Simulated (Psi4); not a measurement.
# SnHSCl (SMILES [SH][Sn][Cl]): a chain of runs

Wanted: a structure relaxation (M06-2X/STO-3G), then vibrational wavenumbers of SnHSCl. 

Program for the calculation: Psi4 1.11.

## 1. The structure to begin with

SnHSCl: 4 atoms, total charge 0, spin state singlet. SMILES: `[SH][Sn][Cl]`. All atoms were displaced at random from a relaxed shape. The run starts from this shape.

Bond lengths: S1–Sn2 2.419 Å, Sn2–Cl3 2.248 Å, S1–H4 1.371 Å. Angles: S1–Sn2–Cl3 96.6°, Sn2–S1–H4 97.8°.

## 2. A geometry optimisation at M06-2X/STO-3G (run 1)

File calc.in:

```
memory 1600 MB

molecule {
  0 1
  S      0.158492     1.451337    -0.435977
  Sn    -1.410211    -0.388299    -0.347499
  Cl     0.002096    -1.886666     0.553938
  H      1.229699     0.811060     0.132548
  units angstrom
}

set geom_maxiter 60
set scf_type pk

energy_value, wavefunction = optimize("m06-2x/STO-3G", return_wfn=True)
```

Command:

```
$ psi4 -i calc.in -o calc.out -n 1
```

calc.out:

```text
[...]
  Running in c1 symmetry.
[...]
  Nuclear repulsion =  434.580340715626278
[...]
  Multiplicity = 1
[...]
  Nalpha       = 42
  Nbeta        = 42
[...]
    Number of basis functions: 46
[...]
   @RKS iter   1: -6814.44908025256154   -2.12074e+00   1.66431e-02 DIIS/ADIIS
[...]
   @RKS iter   7: -6815.17103808797310   -4.54747e-12   2.20445e-09 DIIS
[...]
    Orbital Energies [Eh]
    ---------------------
    Doubly Occupied:
       1A   -1023.188433     2A   -150.592270     3A   -143.159539
       4A   -143.159247     5A   -143.158815     6A   -101.483718
       7A    -88.759751     8A    -28.118740     9A    -25.426223
      10A    -25.425135    11A    -25.423337    12A    -17.449870
      13A    -17.449755    14A    -17.448304    15A    -17.447214
      16A    -17.446964    17A     -9.534237    18A     -7.951073
      19A     -7.224229    20A     -7.217272    21A     -7.216377
      22A     -5.814843    23A     -5.809219    24A     -5.803371
      25A     -4.290696    26A     -3.159768    27A     -3.156619
      28A     -3.149630    29A     -0.808008    30A     -0.765864
      31A     -0.685106    32A     -0.683228    33A     -0.679783
      34A     -0.676362    35A     -0.664605    36A     -0.433397
[...]
  @RKS Final Energy: -6815.17103808797310
   => Energetics <=
    Nuclear Repulsion Energy =            435.0589831881194414
    One-Electron Energy =              -10295.2590149412371829
    Two-Electron Energy =                3146.3737038865124305
    DFT Exchange-Correlation Energy =    -101.3447102213663840
    Empirical Dispersion Energy =           0.0000000000000000
    VV10 Nonlocal Energy =                  0.0000000000000000
    Total Energy =                      -6815.1710380879721924
[...]
 Multipole Moments:
 ------------------------------------------------------------------------------------
     Multipole            Electronic (a.u.)      Nuclear  (a.u.)        Total (a.u.)
 ------------------------------------------------------------------------------------
 L = 1.  Multiply by 2.5417464519 to convert [e a0] to [Debye]
 Dipole X            :        -11.7761922           11.4379102           -0.3382820
 Dipole Y            :         -1.9329177            2.6575423            0.7246246
 Dipole Z            :         -3.1855745            2.8524633           -0.3331112
 Magnitude           :                                                    0.8663017
[...]
  -Total Gradient:
     Atom            X                  Y                   Z
    ------   -----------------  -----------------  -----------------
       1       -0.000952919042    -0.000553086302    -0.000136310150
       2       -0.001407963933    -0.000056484366    -0.000433945481
       3       -0.001739046580    -0.000598379693    -0.000374245770
       4       -0.001049121504    -0.000862967316    -0.000068567751
[...]
    Final optimized geometry and variables:
    Molecular point group: c1
    Full point group: C1
    Geometry (in Angstrom), charge = 0, multiplicity = 1:
    S            0.991945951284     1.720743546595    -0.214231686443
    SN          -0.552241154687    -0.012556114784    -0.173569612412
    CL           0.928890157930    -1.559385387532     0.781495596803
    H            2.002471229737     1.011771409023     0.330221004756
    Psi4 run time: 0:00:18.58
[...]
```

The script printed:

```text
Optimizer: Optimization complete!
```

Run time: 20 s. Hardware: 1 thread of Intel Xeon Platinum 8488C (Sapphire Rapids), shared host; peak memory 0.41 GiB.

Step by step:

```tsv
step	energy from the first frame kept (eV)	largest force (eV/Å)
0	0.0000	2.0257
1	-0.1378	0.4343
2	-0.1460	0.1646
3	-0.1349	0.3883
4	-0.1490	0.1129
5	-0.1490	0.0965
```

After the run. Bond lengths: S1–Sn2 2.322 Å, Sn2–Cl3 2.345 Å, S1–H4 1.349 Å. Angles: S1–Sn2–Cl3 94.6°, Sn2–S1–H4 95.7°.

## 3. Vibrational wavenumbers at M06-2X/STO-3G (run 2)

File calc.inp:

```
memory 1600 MB

molecule molecule1 {
  0 1
  S      0.23771621     2.59470546    -0.76800359
  Sn    -2.68037431    -0.68075494    -0.69116355
  Cl     0.11855764    -3.60384000     1.11364962
  H      2.14733170     1.25494255     0.26086346
  units au
}

set globals {
  basis                      STO-3G
  t                          400.0
  scf_type                   pk
  rotational_symmetry_number 1
}

frequencies("m06-2x")
```

Command:

```
$ psi4 calc.inp calc.out -n 1
```

calc.out:

```text
[...]
  Running in c1 symmetry.
[...]
  Nuclear repulsion =  435.058976951150441
[...]
  Multiplicity = 1
[...]
  Nalpha       = 42
  Nbeta        = 42
[...]
    Number of basis functions: 46
[...]
   @RKS iter   1: -6814.52276808454189   -2.20174e+00   1.62036e-02 DIIS/ADIIS
[...]
   @RKS iter  11: -6815.17103710667379   -1.81899e-12   1.83913e-09 DIIS
[...]
    Orbital Energies [Eh]
    ---------------------
    Doubly Occupied:
       1A   -1023.188447     2A   -150.592284     3A   -143.159554
       4A   -143.159261     5A   -143.158829     6A   -101.483718
       7A    -88.759752     8A    -28.118754     9A    -25.426237
      10A    -25.425149    11A    -25.423351    12A    -17.449884
      13A    -17.449769    14A    -17.448318    15A    -17.447228
      16A    -17.446978    17A     -9.534237    18A     -7.951084
      19A     -7.224229    20A     -7.217272    21A     -7.216376
      22A     -5.814857    23A     -5.809226    24A     -5.803378
      25A     -4.290709    26A     -3.159781    27A     -3.156632
      28A     -3.149643    29A     -0.808012    30A     -0.765997
      31A     -0.685120    32A     -0.683246    33A     -0.679797
      34A     -0.676375    35A     -0.664645    36A     -0.433521
[...]
  @RKS Final Energy: -6815.17103710667379
   => Energetics <=
    Nuclear Repulsion Energy =            435.0621803781181143
    One-Electron Energy =              -10295.2638867953210138
    Two-Electron Energy =                3146.3754661472034968
    DFT Exchange-Correlation Energy =    -101.3447968366748029
    Empirical Dispersion Energy =           0.0000000000000000
    VV10 Nonlocal Energy =                  0.0000000000000000
    Total Energy =                      -6815.1710371066747030
[...]
 Multipole Moments:
 ------------------------------------------------------------------------------------
     Multipole            Electronic (a.u.)      Nuclear  (a.u.)        Total (a.u.)
 ------------------------------------------------------------------------------------
 L = 1.  Multiply by 2.5417464519 to convert [e a0] to [Debye]
 Dipole X            :        -11.7760291           11.4379086           -0.3381205
 Dipole Y            :         -1.9333001            2.6575378            0.7242377
 Dipole Z            :         -3.1837054            2.8499614           -0.3337439
 Magnitude           :                                                    0.8661586
[...]
  -Total Gradient:
     Atom            X                  Y                   Z
    ------   -----------------  -----------------  -----------------
       1       -0.000446589641    -0.000908517665     0.000163622487
       2       -0.001409149464    -0.000054626512    -0.000454929721
       3       -0.001737712676    -0.000603769742    -0.000356863703
       4       -0.001550263726    -0.000508090771    -0.000363784440
[...]
  ==> Harmonic Vibrational Analysis <==
[...]
  Freq [cm^-1]                 153.2503            375.6148            398.1445
[...]
  IR activ [km/mol]             7.2963             25.2052             35.4585
[...]
  Freq [cm^-1]                 423.2058            823.3900           3048.4082
[...]
  IR activ [km/mol]            21.8139              5.8669             13.2775
[...]
  Total E_0, Enthalpy at 0 [K]                                                        -6815.15914147 [Eh]
[...]
  Total H, Enthalpy at  400.00 [K]                                                    -6815.15121471 [Eh]
[...]
  Total G, Gibbs energy at  400.00 [K]                                                -6815.20163214 [Eh]
[...]
```

The script printed:

```text
Warning: used thermodynamics relations inappropriate for low-frequency modes: ['153.2503' '375.6148' '398.1445' '423.2058']
```

It took 67 s on 1 thread of Intel Xeon Platinum 8488C (Sapphire Rapids), shared host; peak memory 0.4 GiB.

## 4. Summary of results

| quantity | value |
| --- | --- |
| run 1, M06-2X/STO-3G: total energy at the end | -6815.17104 Eh |
| run 1, M06-2X/STO-3G: dipole moment | 2.20 D |
| run 1, M06-2X/STO-3G: HOMO energy | -4.93 eV |
| run 1, M06-2X/STO-3G: LUMO energy | 1.17 eV |
| run 1, M06-2X/STO-3G: HOMO–LUMO gap | 6.11 eV |
| run 2, M06-2X/STO-3G: lowest harmonic wavenumber | 153 cm⁻¹ |
| run 2, M06-2X/STO-3G: highest harmonic wavenumber | 3048 cm⁻¹ |
| run 2, M06-2X/STO-3G: zero-point energy | 31.2 kJ/mol |
| run 2, M06-2X/STO-3G: ideal-gas entropy at 400 K (symmetry number 1 as used) | 79.1 cal/(mol K) |

**Reading.** The optimisation (run 1, M06-2X/STO-3G) took 6 steps and changed the energy by -0.149 eV. Relativity is left out (run 1, M06-2X/STO-3G) although the molecule holds a heavy atom. All 6 modes (run 2, M06-2X/STO-3G) are real, so the shape is a minimum at this level. Relativity is left out (run 2, M06-2X/STO-3G) although the molecule holds a heavy atom.
